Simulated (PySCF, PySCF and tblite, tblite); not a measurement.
# C7H11N: a path driven as pyramidal inversion, and NMR exchange, part 2 of 2

PySCF and tblite. Atoms count from 0. The steps go on from the part before.

### Step 7. Shieldings, saddle of leg 1: PBE0/pcSseg-1

What the job is given:

```
{"job": {"kind": "nmr", "xc": "PBE0", "basis": "pcSseg-1", "pop": false}, "charge": 0, "multiplicity": 1}
C     -0.268187    -0.021159     0.137523
C      0.555912     0.625961     0.953328
C      2.005274     0.333754     1.068649
C      2.902525     0.424469    -0.146665
N      2.562635    -0.792516     0.449328
C     -1.702099     0.260126     0.002306
C     -2.658657    -0.874886    -0.261126
C     -2.362342     0.108120    -1.344403
H      0.119270    -0.820030    -0.481647
H      0.190475     1.423942     1.585794
H      2.440548     0.656199     2.019640
H      2.448162     0.687428    -1.101709
H      3.916392     0.807344    -0.023438
H      2.656050    -1.775966     0.432303
H     -2.060044     1.064225     0.634069
H     -2.247031    -1.869017    -0.347957
H     -3.626374    -0.844700     0.215696
H     -1.748304    -0.214391    -2.171612
H     -3.124202     0.821098    -1.620080
```

Output:

```text
coarse grid: 15488 points
cycle   1  E = -327.4688379762  dE =  1.383e+00  |g| = 4.210e-01  |ddm| = 3.917e+00
cycle   2  E = -327.4649155707  dE =  3.922e-03  |g| = 4.675e-01  |ddm| = 8.953e-01
cycle   3  E = -327.5166477564  dE = -5.173e-02  |g| = 6.027e-02  |ddm| = 4.800e-01
cycle   4  E = -327.5171491174  dE = -5.014e-04  |g| = 3.635e-02  |ddm| = 8.977e-02
cycle   5  E = -327.5174462391  dE = -2.971e-04  |g| = 7.945e-03  |ddm| = 3.644e-02
cycle   6  E = -327.5174588481  dE = -1.261e-05  |g| = 3.517e-03  |ddm| = 9.108e-03
cycle   7  E = -327.5174617440  dE = -2.896e-06  |g| = 4.034e-04  |ddm| = 3.571e-03
final grid: 148544 points
cycle   8  E = -327.5643691377  dE = -4.753e-05  |g| = 8.948e-03  |ddm| = 4.304e-02
cycle   9  E = -327.5643636514  dE =  5.486e-06  |g| = 1.034e-02  |ddm| = 1.835e-02
cycle  10  E = -327.5643895633  dE = -2.591e-05  |g| = 1.068e-03  |ddm| = 9.670e-03
cycle  11  E = -327.5643898141  dE = -2.508e-07  |g| = 3.188e-04  |ddm| = 1.260e-03
cycle  12  E = -327.5643898361  dE = -2.199e-08  |g| = 1.072e-04  |ddm| = 3.331e-04
cycle  13  E = -327.5643898387  dE = -2.559e-09  |g| = 2.868e-05  |ddm| = 1.166e-04
cycle  14  E = -327.5643898389  dE = -1.855e-10  |g| = 6.930e-06  |ddm| = 3.746e-05
converged SCF energy = -327.5643898389

GIAO shielding tensors (ppm)
atom      isotropic    diamagn.    paramagn.     s11        s22        s33       span
  0 C       46.949     254.692    -207.743    -68.634     60.864    148.618    217.252
  1 C       49.969     253.156    -203.187    -61.940     73.139    138.709    200.650
  2 C      156.735     245.065     -88.330    110.455    142.827    216.923    106.468
  3 C      152.292     250.534     -98.242    116.499    133.670    206.707     90.208
  4 N      244.159     326.544     -82.385    149.871    238.015    344.591    194.720
  5 C      168.516     244.204     -75.688    130.780    154.387    220.381     89.601
  6 C      177.572     254.797     -77.224    147.208    176.777    208.733     61.525
  7 C      177.812     253.511     -75.699    147.720    176.931    208.786     61.066
  8 H       26.495      34.304      -7.809     21.657     23.484     34.345     12.687
  9 H       25.573      33.607      -8.034     23.458     24.238     29.023      5.565
 10 H       28.857      28.316       0.540     21.101     26.908     38.561     17.460
 11 H       29.999      31.009      -1.011     23.341     29.500     37.156     13.815
 12 H       29.181      27.509       1.672     22.946     25.714     38.883     15.937
 13 H       27.830      34.291      -6.461     23.191     24.543     35.756     12.565
 14 H       30.339      31.929      -1.590     23.436     29.373     38.209     14.774
 15 H       31.480      31.709      -0.229     25.768     28.968     39.703     13.935
 16 H       30.992      30.292       0.701     25.279     26.836     40.861     15.581
 17 H       31.522      31.553      -0.030     25.837     29.000     39.729     13.892
 18 H       31.036      30.181       0.855     25.330     26.840     40.938     15.608
```

It took 20 s on 1 thread of Arm Neoverse V2, shared host; peak memory 0.85 GiB.

Key values: HOMO -6.05 eV, LUMO 0.44 eV; dipole 0.36 D.

### Step 8. Shieldings, end: PBE0/pcSseg-1

What the job is given:

```
{"job": {"kind": "nmr", "xc": "PBE0", "basis": "pcSseg-1", "pop": false}, "charge": 0, "multiplicity": 1}
C     -0.295072    -0.031436     0.021494
C      0.538982     0.584370     0.850913
C      1.982449     0.278226     0.931646
C      2.847487     0.369580    -0.277224
N      2.456415    -0.911377     0.252804
C     -1.725624     0.268544    -0.097099
C     -2.692710    -0.850847    -0.387487
C     -2.390917     0.156937    -1.445646
H      0.087982    -0.819519    -0.611822
H      0.193776     1.368418     1.511592
H      2.445419     0.551338     1.878627
H      2.380059     0.624014    -1.218960
H      3.870765     0.713750    -0.171348
H      3.193541    -1.405426     0.745398
H     -2.074508     1.059494     0.556111
H     -2.288103    -1.844965    -0.500342
H     -3.658715    -0.824282     0.093063
H     -1.780454    -0.149686    -2.281247
H     -3.146653     0.883995    -1.701046
```

Output:

```text
coarse grid: 15488 points
cycle   1  E = -327.4947560851  dE =  1.298e+00  |g| = 4.176e-01  |ddm| = 3.905e+00
cycle   2  E = -327.4934118066  dE =  1.344e-03  |g| = 4.460e-01  |ddm| = 9.541e-01
cycle   3  E = -327.5420762006  dE = -4.866e-02  |g| = 7.105e-02  |ddm| = 5.079e-01
cycle   4  E = -327.5428027699  dE = -7.266e-04  |g| = 4.028e-02  |ddm| = 9.133e-02
cycle   5  E = -327.5431784087  dE = -3.756e-04  |g| = 7.469e-03  |ddm| = 4.034e-02
cycle   6  E = -327.5431884162  dE = -1.001e-05  |g| = 3.943e-03  |ddm| = 8.836e-03
cycle   7  E = -327.5431919945  dE = -3.578e-06  |g| = 3.461e-04  |ddm| = 3.834e-03
final grid: 148544 points
cycle   8  E = -327.5895562474  dE = -4.774e-05  |g| = 8.854e-03  |ddm| = 3.956e-02
cycle   9  E = -327.5895512233  dE =  5.024e-06  |g| = 1.014e-02  |ddm| = 1.799e-02
cycle  10  E = -327.5895764504  dE = -2.523e-05  |g| = 1.001e-03  |ddm| = 9.630e-03
cycle  11  E = -327.5895766605  dE = -2.101e-07  |g| = 3.575e-04  |ddm| = 1.219e-03
cycle  12  E = -327.5895766891  dE = -2.859e-08  |g| = 9.456e-05  |ddm| = 3.582e-04
cycle  13  E = -327.5895766909  dE = -1.875e-09  |g| = 3.161e-05  |ddm| = 1.052e-04
cycle  14  E = -327.5895766912  dE = -2.320e-10  |g| = 7.310e-06  |ddm| = 3.812e-05
converged SCF energy = -327.5895766912

GIAO shielding tensors (ppm)
atom      isotropic    diamagn.    paramagn.     s11        s22        s33       span
  0 C       44.886     254.508    -209.622    -70.600     55.747    149.511    220.112
  1 C       52.869     251.994    -199.125    -58.743     76.019    141.331    200.073
  2 C      159.127     246.269     -87.142    117.843    148.685    210.852     93.010
  3 C      152.508     251.560     -99.053    123.039    142.206    192.278     69.239
  4 N      236.423     317.121     -80.697    164.879    248.074    296.316    131.438
  5 C      168.455     243.698     -75.243    130.721    154.149    220.496     89.775
  6 C      177.577     254.355     -76.778    147.457    176.840    208.434     60.977
  7 C      177.675     253.656     -75.982    147.534    176.825    208.665     61.132
  8 H       26.212      33.208      -6.996     21.503     22.584     34.550     13.048
  9 H       25.602      33.394      -7.792     23.562     24.237     29.007      5.445
 10 H       29.415      30.102      -0.686     22.327     27.414     38.504     16.177
 11 H       30.733      30.835      -0.102     24.515     29.675     38.009     13.494
 12 H       29.651      29.080       0.571     24.271     26.056     38.626     14.355
 13 H       31.483      30.333       1.150     24.138     25.015     45.296     21.158
 14 H       30.387      31.741      -1.354     23.510     29.457     38.195     14.685
 15 H       31.379      31.248       0.131     25.636     28.884     39.619     13.983
 16 H       30.993      30.079       0.913     25.295     26.801     40.883     15.588
 17 H       31.492      31.225       0.266     25.808     29.007     39.660     13.852
 18 H       31.034      30.030       1.003     25.357     26.824     40.920     15.563
```

It took 20 s on 1 thread of Arm Neoverse V2, shared host; peak memory 0.88 GiB.

This run: HOMO -6.31 eV, LUMO 0.51 eV; dipole 1.36 D.

### Step 9. The path in numbers

What the job is given:

```
{"job": {"smiles": "C(=C\\C1CN1)/C1CC1", "charge": 0, "mult": 1, "motion": "inversion", "what": "nitrogen in a small ring", "atoms": [4], "drives": [{"terms": [["t", [13, 3, 2, 4], 0.3333333333333333], ["t", [3, 2, 13, 4], 0.3333333333333333], ["t", [2, 13, 3, 4], 0.3333333333333333]], "neg": true, "n": 8}], "study": "path", "level": {"kind": "nmr", "xc": "PBE0", "basis": "pcSseg-1"}, "fields": [100, 200, 600], "first": 0, "seed": 77, "kind": "path"}, "charge": 0, "multiplicity": 1}
C     -0.216331     0.018381     0.008091
C      0.584544     0.642354     0.867101
C      2.044714     0.448658     0.973804
C      2.890799     0.300971    -0.242702
N      2.677881    -0.814365     0.642321
C     -1.667107     0.224959    -0.067713
C     -2.564024    -0.935551    -0.416937
C     -2.355718     0.161268    -1.407385
H      0.181622    -0.696543    -0.702765
H      0.165803     1.351396     1.567944
H      2.501218     0.937616     1.827774
H      2.406004     0.325326    -1.212067
H      3.895515     0.701955    -0.232955
H      2.026294    -1.507631     0.286142
H     -2.050959     0.942951     0.646639
H     -2.099791    -1.891381    -0.608260
H     -3.517180    -1.008455     0.083644
H     -1.749172    -0.043774    -2.276725
H     -3.163917     0.851115    -1.595296
```

Output:

```text
stationary points (kcal/mol above the start)
  n  kind          group   xTB      DFT    lowest mode
  0  minimum      C1       0.00     0.00      52.4
  1  saddle       C1      15.13    14.46    -944.2
  2  minimum      C1       0.52    -1.35      51.1

GFN2-xTB energies: T/K, barrier G, reaction G (kcal/mol), k forward, k back (1/s)
 150.00    13.54     0.36   5.82e-08   1.93e-07
 200.00    13.53     0.35    0.00685     0.0163
 250.00    13.52     0.33       7.91       15.5
 298.15    13.51     0.32        773   1.33e+03
 350.00    13.51     0.31   2.67e+04   4.18e+04
 400.00    13.51     0.30   3.45e+05   5.04e+05
 500.00    13.53     0.28   1.27e+07   1.68e+07

PBE0/pcSseg-1 + D3(BJ) energies: T/K, barrier G, reaction G (kcal/mol), k forward, k back (1/s)
 150.00    12.87    -1.51   5.63e-07   3.53e-09
 200.00    12.85    -1.52     0.0376   0.000812
 250.00    12.84    -1.54       30.9        1.4
 298.15    12.84    -1.55   2.42e+03        178
 350.00    12.83    -1.56   7.07e+04   7.52e+03
 400.00    12.84    -1.57   8.09e+05   1.12e+05
 500.00    12.86    -1.59   2.51e+07   5.07e+06
```

Barriers by level (kcal/mol; entropies in cal/(mol K)). Zero-point and thermal terms come from xTB in every row. ΔG‡ leaves symmetry out; the rate counts one path; effective ΔG‡, where given, is the barrier that would give that rate by Eyring's equation alone:

| level | ΔE‡ | with zero-point | ΔH‡ | ΔS‡ | ΔG‡ (298 K) | ΔE of reaction | k at 298 K (1/s) | effective ΔG‡ |
| --- | --- | --- | --- | --- | --- | --- | --- | --- |
| GFN2-xTB | 15.13 | 13.58 | 13.58 | 0.2 | 13.51 | 0.51 | 7.7e+02 | 13.51 |
| PBE0/pcSseg-1 + D3(BJ) | 14.46 | 12.90 | 12.90 | 0.2 | 12.84 | -1.35 | 2.4e+03 | 12.84 |

Sites that the driver pairs across this motion, and where their lines would merge (no couplings; faster rotations or exchange between molecules can average them sooner):

| nucleus | sites: shielding (ppm) | proton frequency (MHz) | spread (Hz) | coalescence (K) | lines at 298 K |
| --- | --- | --- | --- | --- | --- |
| 15N | N4: 216.0; N4 (end): 236.4 | 600 | 1245 | not given | – |
| 13C | C0: 51.3; C0 (end): 44.9 | 600 | 964 | not given | – |
| 1H | H8: 27.25; H8 (end): 26.21 | 600 | 623 | not given | – |
| 13C | C1: 49.0; C1 (end): 52.9 | 600 | 589 | not given | – |
| 1H | H11: 30.22; H11 (end): 30.73 | 600 | 310 | not given | – |
| 1H | H13: 31.98; H13 (end): 31.48 | 600 | 298 | not given | – |
| 1H | H9: 25.21; H9 (end): 25.60 | 600 | 234 | not given | – |
| 1H | H10: 29.74; H10 (end): 29.41 | 600 | 197 | not given | – |

A dash: the driver gave no coalescence for this row (it judged the minor form too scarce).

Rows that set an atom against itself at the end compare its shielding in the two forms.

### Step 10. Nudged elastic band

What the job is given:

```
{"job": {"images": 3, "climb": false, "steps": 60, "xc": "GFN2-xTB", "basis": "xTB", "kind": "neb"}, "charge": 0, "multiplicity": 1}
C     -0.216331     0.018381     0.008091
C      0.584544     0.642354     0.867101
C      2.044714     0.448658     0.973804
C      2.890799     0.300971    -0.242702
N      2.677881    -0.814365     0.642321
C     -1.667107     0.224959    -0.067713
C     -2.564024    -0.935551    -0.416937
C     -2.355718     0.161268    -1.407385
H      0.181622    -0.696543    -0.702765
H      0.165803     1.351396     1.567944
H      2.501218     0.937616     1.827774
H      2.406004     0.325326    -1.212067
H      3.895515     0.701955    -0.232955
H      2.026294    -1.507631     0.286142
H     -2.050959     0.942951     0.646639
H     -2.099791    -1.891381    -0.608260
H     -3.517180    -1.008455     0.083644
H     -1.749172    -0.043774    -2.276725
H     -3.163917     0.851115    -1.595296
```

Output:

```text
image   E - E0 / eV
  0       0.0000
  1       0.1704
  2       0.0223
```

This input is unsound on purpose: too few images.

The run did not converge, so its numbers are no properties of the molecule.

### Step 11. Results

This closing draws on all 2 parts.

| quantity | value |
| --- | --- |
| barrier (PBE0/pcSseg-1 + D3(BJ)) | ΔE‡ 14.5, ΔG‡(298 K) 12.8 kcal/mol |
| barrier (GFN2-xTB) | ΔE‡ 15.1 kcal/mol |
| rate at 298 K | 2.4e+03 s⁻¹ |
| end of the path | -1.4 kcal/mol from the start |
| stages that failed or stayed incomplete | 1 |

**Reading.** The barrier is 14.5 kcal/mol at the DFT level (xTB: 15.1); with thermal terms and the count of paths the DFT value gives a rate of 2.4e+03 s⁻¹ at 298 K. An error of 1.4 kcal/mol changes that rate tenfold. The moving atom is hydrogen and the barrier is narrow, so tunnelling, which is left out, should speed the exchange.
